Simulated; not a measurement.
# LaRh15O24: the cost of one run

Method: DFT, PBE, plane-wave PAW, default files, scalar-relativistic, as far as a step names no other.

**1. The starting structure**

It takes space group R3 (No. 146, trigonal). Conventional cell: a = 10.286 Å, b = 10.286 Å, c = 13.887 Å, α = 90.00°, β = 90.00°, γ = 120.00°. La (site symmetry 3) is surrounded by 6 O at 2.04 to 2.07 Å. Rh (site symmetry 1) is surrounded by 6 O at 2.04 to 2.07 Å. Rh (site symmetry 3) is surrounded by 6 O at 2.04 to 2.07 Å. Only part of the 16 independent sites is listed.

As a file:

```
La Rh O
1.0
    -5.14322   -2.96944    4.62916
     5.14322   -2.96944    4.62916
     0.00000    5.93888    4.62916
La Rh O
1 15 24
Direct
  0.84918 0.84918 0.84918
  0.34918 0.34918 0.84918
  0.34918 0.84918 0.34918
  0.84918 0.34918 0.34918
  0.65082 0.65082 0.65082
  0.15082 0.15082 0.65082
  0.15082 0.65082 0.15082
  0.65082 0.15082 0.15082
  0.15082 0.15082 0.15082
  0.65082 0.65082 0.15082
  0.65082 0.15082 0.65082
  0.15082 0.65082 0.65082
  0.34918 0.34918 0.34918
  0.84918 0.84918 0.34918
  0.84918 0.34918 0.84918
  0.34918 0.84918 0.84918
  0.60007 0.39993 0.25000
  0.10007 0.89993 0.25000
  0.10007 0.39993 0.75000
  0.60007 0.89993 0.75000
  0.25000 0.60007 0.39993
  0.75000 0.10007 0.39993
  0.75000 0.60007 0.89993
  0.25000 0.10007 0.89993
  0.39993 0.25000 0.60007
  0.89993 0.75000 0.60007
  0.89993 0.25000 0.10007
  0.39993 0.75000 0.10007
  0.39993 0.60007 0.75000
  0.89993 0.10007 0.75000
  0.89993 0.60007 0.25000
  0.39993 0.10007 0.25000
  0.75000 0.39993 0.60007
  0.25000 0.89993 0.60007
  0.25000 0.39993 0.10007
  0.75000 0.89993 0.10007
  0.60007 0.75000 0.39993
  0.10007 0.25000 0.39993
  0.10007 0.75000 0.89993
  0.60007 0.25000 0.89993
```

Atom 1 of the input is the impurity.

**2. Single point at the given positions**

input.yaml

```yaml
crystal:
  lattice:
    - [-5.1432205396, -2.969439763, 4.6291646313]
    - [5.1432205396, -2.969439763, 4.6291646313]
    - [0.0, 5.938879526, 4.6291646313]
  atoms:
    - { symbol: La, position: [0.84918406, 0.84918406, 0.84918406] }
    - { symbol: Rh, position: [0.34918406, 0.34918406, 0.84918406] }
    - { symbol: Rh, position: [0.34918406, 0.84918406, 0.34918406] }
    - { symbol: Rh, position: [0.84918406, 0.34918406, 0.34918406] }
    - { symbol: Rh, position: [0.65081594, 0.65081594, 0.65081594] }
    - { symbol: Rh, position: [0.15081594, 0.15081594, 0.65081594] }
    - { symbol: Rh, position: [0.15081594, 0.65081594, 0.15081594] }
    - { symbol: Rh, position: [0.65081594, 0.15081594, 0.15081594] }
    - { symbol: Rh, position: [0.15081594, 0.15081594, 0.15081594] }
    - { symbol: Rh, position: [0.65081594, 0.65081594, 0.15081594] }
    - { symbol: Rh, position: [0.65081594, 0.15081594, 0.65081594] }
    - { symbol: Rh, position: [0.15081594, 0.65081594, 0.65081594] }
    - { symbol: Rh, position: [0.34918406, 0.34918406, 0.34918406] }
    - { symbol: Rh, position: [0.84918406, 0.84918406, 0.34918406] }
    - { symbol: Rh, position: [0.84918406, 0.34918406, 0.84918406] }
    - { symbol: Rh, position: [0.34918406, 0.84918406, 0.84918406] }
    - { symbol: O, position: [0.600065515, 0.399934485, 0.25] }
    - { symbol: O, position: [0.100065515, 0.899934485, 0.25] }
    - { symbol: O, position: [0.100065515, 0.399934485, 0.75] }
    - { symbol: O, position: [0.600065515, 0.899934485, 0.75] }
    - { symbol: O, position: [0.25, 0.600065515, 0.399934485] }
    - { symbol: O, position: [0.75, 0.100065515, 0.399934485] }
    - { symbol: O, position: [0.75, 0.600065515, 0.899934485] }
    - { symbol: O, position: [0.25, 0.100065515, 0.899934485] }
    - { symbol: O, position: [0.399934485, 0.25, 0.600065515] }
    - { symbol: O, position: [0.899934485, 0.75, 0.600065515] }
    - { symbol: O, position: [0.899934485, 0.25, 0.100065515] }
    - { symbol: O, position: [0.399934485, 0.75, 0.100065515] }
    - { symbol: O, position: [0.399934485, 0.600065515, 0.75] }
    - { symbol: O, position: [0.899934485, 0.100065515, 0.75] }
    - { symbol: O, position: [0.899934485, 0.600065515, 0.25] }
    - { symbol: O, position: [0.399934485, 0.100065515, 0.25] }
    - { symbol: O, position: [0.75, 0.399934485, 0.600065515] }
    - { symbol: O, position: [0.25, 0.899934485, 0.600065515] }
    - { symbol: O, position: [0.25, 0.399934485, 0.100065515] }
    - { symbol: O, position: [0.75, 0.899934485, 0.100065515] }
    - { symbol: O, position: [0.600065515, 0.75, 0.399934485] }
    - { symbol: O, position: [0.100065515, 0.25, 0.399934485] }
    - { symbol: O, position: [0.100065515, 0.75, 0.899934485] }
    - { symbol: O, position: [0.600065515, 0.25, 0.899934485] }
kpoints:
  mp_grid: { grid: [3, 3, 3] }
scf:
  occupations: { method: fermi_dirac, width: 0.01 }
hamiltonian:
  xc: pbe
  pseudopotentials: { kind: paw }
output:
  forces: true
  stress: true
  populations: true
  efg:
    quadrupole_moments_barn: { La: 0.206, O: -0.02558 }
    contact_densities: true
```

Run with:

```
> dft run input.yaml --threads 1 --pin off --max-ram 3072MiB --backend cpu --events-out ev --progress --plain --runs-dir out
```

**Question.** How long does this run take on 1 thread of Arm Neoverse V1, shared host, and how much memory does it need?

About 2.9 min, with a peak of 1.2 GiB.
